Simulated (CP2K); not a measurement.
# One shape, several levels: doublet C2F4O+

Wanted: a comparison of 3 runs (GFN1-xTB, GFN2-xTB, PM3) of doublet C2F4O+. 

Program for the calculation: CP2K 2026.2.

1 further run of the same task is left out (set aside as unsound or not needed).

## (1) The structure to begin with

The species is C2F4O+ (7 atoms), meant as a doublet with charge +1. SMILES of the parent species: `O=C(F)C(F)(F)F`. The coordinates come from a PBE0-D4/def2-TZVP relaxation. That shape belongs to the parent species and isn't relaxed for this state.

Bond lengths: O1–C2 1.172 Å, C2–F3 1.326 Å, C2–C4 1.542 Å, C4–F5 1.330 Å, C4–F6 1.330 Å, C4–F7 1.318 Å. Angles: O1–C2–F3 124.0°, O1–C2–C4 126.4°, F3–C2–C4 109.5°, C2–C4–F5 109.8°, C2–C4–F6 109.8°, C2–C4–F7 110.2°, F5–C4–F6 108.7°, F5–C4–F7 109.1°, F6–C4–F7 109.1°.

## (2) A single-point energy at GFN1-xTB (run 1)

File run.inp:

```
&GLOBAL
  PROJECT run
  RUN_TYPE ENERGY
  PRINT_LEVEL MEDIUM
&END GLOBAL

&FORCE_EVAL
  METHOD QUICKSTEP
  &DFT
    CHARGE 1
    MULTIPLICITY 2
    UKS T
    &QS
      METHOD XTB
      EPS_DEFAULT 1.0E-10
      &XTB
        GFN_TYPE 1
        CHECK_ATOMIC_CHARGES F
      &END XTB
    &END QS
    &POISSON
      PERIODIC NONE
      POISSON_SOLVER ANALYTIC
    &END POISSON
    &SCF
      SCF_GUESS ATOMIC
      EPS_SCF 1.0E-07
      MAX_SCF 100
      &DIAGONALIZATION
        ALGORITHM STANDARD
      &END DIAGONALIZATION
      &MIXING
        METHOD DIRECT_P_MIXING
        ALPHA 0.4
      &END MIXING
    &END SCF
    &PRINT
      &MOMENTS
        PERIODIC F
        REFERENCE COM
        MAX_MOMENT 1
      &END MOMENTS
      &MO ON
        ENERGIES T
        OCCUPATION_NUMBERS T
        NDIGITS 6
        &EACH
          QS_SCF 0
        &END EACH
        ADD_LAST NUMERIC
      &END MO
      &HIRSHFELD OFF
      &END HIRSHFELD
    &END PRINT
  &END DFT
  &SUBSYS
    &CELL
      ABC 14.4 14.9 14.2
      PERIODIC NONE
    &END CELL
    &COORD
      O      1.061180    -1.396170     0.701140
      C      0.088980    -0.798110     0.435150
      F     -1.136840    -1.201010     0.739860
      C      0.018150     0.551850    -0.306440
      F     -0.697880     0.418270    -1.418740
      F     -0.564330     1.461580     0.468830
      F      1.230750     0.963590    -0.619810
    &END COORD
    &TOPOLOGY
      &CENTER_COORDINATES
      &END CENTER_COORDINATES
    &END TOPOLOGY
  &END SUBSYS
&END FORCE_EVAL
```

Launch:

```sh
$ OMP_NUM_THREADS=1 cp2k.psmp -i run.inp -o run.out
```

The program printed:

```text
CP2K| version string:                                       CP2K version 2026.2
[...]
 GLOBAL| Method name                                                        CP2K
[...]
 GLOBAL| Run type                                                         ENERGY
[...]
                             - Atoms:                                          7
[...]
                             - Spherical basis functions:                     28
[...]
 Number of electrons:                                                         21
[...]
     1 P_Mix/Diag. 0.40E+00    0.0     0.90716943       -27.7807590513 -2.78E+01
[...]
    16 DIIS/Diag.  0.37E-07    0.0     0.00000008       -28.7930532115 -1.42E-12
  *** SCF run converged in    16 steps ***
[...]
 TB_DIPOLE| Moment [Debye]         -0.03567006      -0.72874116       0.40427611
 TB_DIPOLE| Derivative [a.u.]       0.00000000       0.00000000       0.00000000
[...]
 ENERGY| Total FORCE_EVAL ( QS ) energy [hartree]            -28.793053211457089
[...]
```

Wall time 0.36 s (1 thread of Arm Neoverse V1, shared host).

## (3) The energy at GFN2-xTB (run 2)

File run.inp:

```
&GLOBAL
 PROJECT_NAME run
 RUN_TYPE ENERGY
 PRINT_LEVEL MEDIUM
&END

&FORCE_EVAL
 METHOD Quickstep
 &DFT
  CHARGE 1
  MULTIPLICITY 2
  SPIN_POLARIZED T
  &QS
   METHOD XTB
   EPS_DEFAULT 1.0E-10
   &XTB
    GFN_TYPE TBLITE
    &TBLITE
     METHOD GFN2
    &END
    CHECK_ATOMIC_CHARGES F
   &END
  &END
  &POISSON
   PERIODIC NONE
   POISSON_SOLVER ANALYTIC
  &END
  ! self-consistent field
  &SCF
   SCF_GUESS ATOMIC
   EPS_SCF 1.0E-06
   MAX_SCF 150
   ADDED_MOS 8
   &DIAGONALIZATION
    ALGORITHM STANDARD
   &END
   &MIXING
    METHOD DIRECT_P_MIXING
    ALPHA 0.4
   &END
   &SMEAR ON
    METHOD FERMI_DIRAC
    ELECTRONIC_TEMPERATURE [K] 300
    FIXED_MAGNETIC_MOMENT 1.0
   &END
  &END
  ! extra output
  &PRINT
   &MOMENTS
    PERIODIC F
    REFERENCE COM
    MAX_MOMENT 1
   &END
   &MO ON
    ENERGIES T
    OCCUPATION_NUMBERS T
    NDIGITS 6
    &EACH
     QS_SCF 0
    &END
    ADD_LAST NUMERIC
   &END
   &HIRSHFELD OFF
   &END
  &END
 &END
 ! atoms, cell and kinds
 &SUBSYS
  &CELL
   ABC 18.4 18.9 18.2
   PERIODIC NONE
  &END
  &COORD
   O      1.061180    -1.396170     0.701140
   C      0.088980    -0.798110     0.435150
   F     -1.136840    -1.201010     0.739860
   C      0.018150     0.551850    -0.306440
   F     -0.697880     0.418270    -1.418740
   F     -0.564330     1.461580     0.468830
   F      1.230750     0.963590    -0.619810
  &END
  &TOPOLOGY
   &CENTER_COORDINATES
   &END
  &END
 &END
&END
```

Launch:

```sh
$ OMP_NUM_THREADS=1 cp2k.psmp -i run.inp > run.out 2>&1
```

The program printed:

```text
CP2K| version string:                                       CP2K version 2026.2
[...]
 GLOBAL| Method name                                                        CP2K
[...]
 GLOBAL| Run type                                                         ENERGY
[...]
                             - Atoms:                                          7
[...]
                             - Spherical basis functions:                     28
[...]
 Number of electrons:                                                         21
[...]
  *** SCF run converged in    17 steps ***
[...]
  Fermi energy:                                                -0.73815565576330
[...]
 TB_DIPOLE| Moment [Debye]          0.45452783      -1.26762690       0.66983079
 TB_DIPOLE| Derivative [a.u.]       0.00000000       0.00000000       0.00000000
[...]
 ENERGY| Total FORCE_EVAL ( QS ) energy [hartree]            -26.598992244674623
[...]
```

Wall time 0.3 s (1 thread of Arm Neoverse V1, shared host).

## (4) A single-point energy at PM3 (run 3)

File molecule.inp:

```
&GLOBAL
 PROJECT_NAME molecule
 RUN_TYPE ENERGY
 PRINT_LEVEL MEDIUM
&END

&FORCE_EVAL
 METHOD QUICKSTEP
 &DFT
  CHARGE 1
  MULTIPLICITY 2
  UNRESTRICTED_KOHN_SHAM T
  ! Quickstep
  &QS
   METHOD PM3
   EPS_DEFAULT 1.0E-10
   &SE
    &COULOMB
     CUTOFF [angstrom] 50
     RC_RANGE [angstrom] 0
    &END
    &EXCHANGE
     CUTOFF [angstrom] 50
     RC_RANGE [angstrom] 0
    &END
   &END
  &END
  ! no periodic images
  &POISSON
   PERIODIC NONE
   POISSON_SOLVER ANALYTIC
  &END
  ! SCF settings
  &SCF
   SCF_GUESS ATOMIC
   EPS_SCF 1.0E-06
   MAX_SCF 80
   ADDED_MOS 2
   &DIAGONALIZATION
    ALGORITHM STANDARD
   &END
   &MIXING
    METHOD DIRECT_P_MIXING
    ALPHA 0.4
   &END
  &END
  ! extra output
  &PRINT
   &MOMENTS
    PERIODIC F
    REFERENCE COM
    MAX_MOMENT 1
   &END
   &MO ON
    ENERGIES T
    OCCUPATION_NUMBERS T
    NDIGITS 6
    &EACH
     QS_SCF 0
    &END
    ADD_LAST NUMERIC
   &END
   &HIRSHFELD OFF
   &END
  &END
 &END
 ! structure
 &SUBSYS
  &CELL
   ABC 10.4 10.9 10.2
   PERIODIC NONE
  &END
  &COORD
   O      1.061180    -1.396170     0.701140
   C      0.088980    -0.798110     0.435150
   F     -1.136840    -1.201010     0.739860
   C      0.018150     0.551850    -0.306440
   F     -0.697880     0.418270    -1.418740
   F     -0.564330     1.461580     0.468830
   F      1.230750     0.963590    -0.619810
  &END
  &TOPOLOGY
   &CENTER_COORDINATES
   &END
  &END
 &END
&END
```

Launch:

```sh
$ OMP_NUM_THREADS=1 cp2k.psmp -i molecule.inp > molecule.out 2>&1
```

The program printed:

```text
CP2K| version string:                                       CP2K version 2026.2
[...]
 GLOBAL| Method name                                                        CP2K
[...]
 GLOBAL| Run type                                                         ENERGY
[...]
                             - Atoms:                                          7
[...]
                             - Spherical basis functions:                     28
[...]
 Number of electrons:                                                         21
[...]
     1 P_Mix/Diag. 0.40E+00    0.0     0.34718216       -77.2807861589 -7.73E+01
[...]
    20 DIIS/Diag.  0.19E-06    0.0     0.00000026       -83.7998899809 -4.60E-12
  *** SCF run converged in    20 steps ***
  Core-core repulsion energy [eV]:                           4247.49984120126555
  Core Hamiltonian energy [eV]:                             -3842.47334356467900
  Two-electron integral energy [eV]:                        -5370.67494208989046
  Electronic energy [eV]:                                   -6527.81081460962469
  Total energy [eV]:                                        -2280.31097340835868
  Atomic reference energy [eV]:                              2282.55101280916597
  Heat of formation [kcal/mol]:                                51.65653984039437
[...]
 SE_DIPOLE| Moment [Debye]         -1.44316218       3.79252206      -1.99931765
 SE_DIPOLE| Derivative [a.u.]       0.00000000       0.00000000       0.00000000
 ENERGY| Total FORCE_EVAL ( QS ) energy [hartree]            -83.799889980933173
[...]
```

Run time: 0.3 s. Hardware: 1 thread of Arm Neoverse V1, shared host.

## (5) The series

| run | level | SCF convergence threshold | iteration cap | energy (Eh) | HOMO energy (eV) | dispersion energy (kJ/mol) | wall time |
| --- | --- | --- | --- | --- | --- | --- | --- |
| 1 | GFN1-xTB | 1e-07 | 100 | -28.793053 | -22.62 | -4.29 | 0.36 s |
| 2 | GFN2-xTB | 1e-06 | 150 | -26.598992 | -21.53 | -7.89 | 0.3 s |
| 3 | PM3 | 1e-06 | 80 | -83.799890 | -20.79 | – | 0.3 s |

## (6) What came out

```
                                 quantity          value
                      run 3: total energy   -83.79989 Eh
run 3: HOMO energy (highest over α and β)      -20.79 eV
 run 3: LUMO energy (lowest over α and β)      -11.83 eV
                 run 3: heat of formation  51.7 kcal/mol
```

Force-field and semi-empirical energies have zeros of their own, so their totals don't compare. All runs together took 0.96 s, the longest 0.36 s.
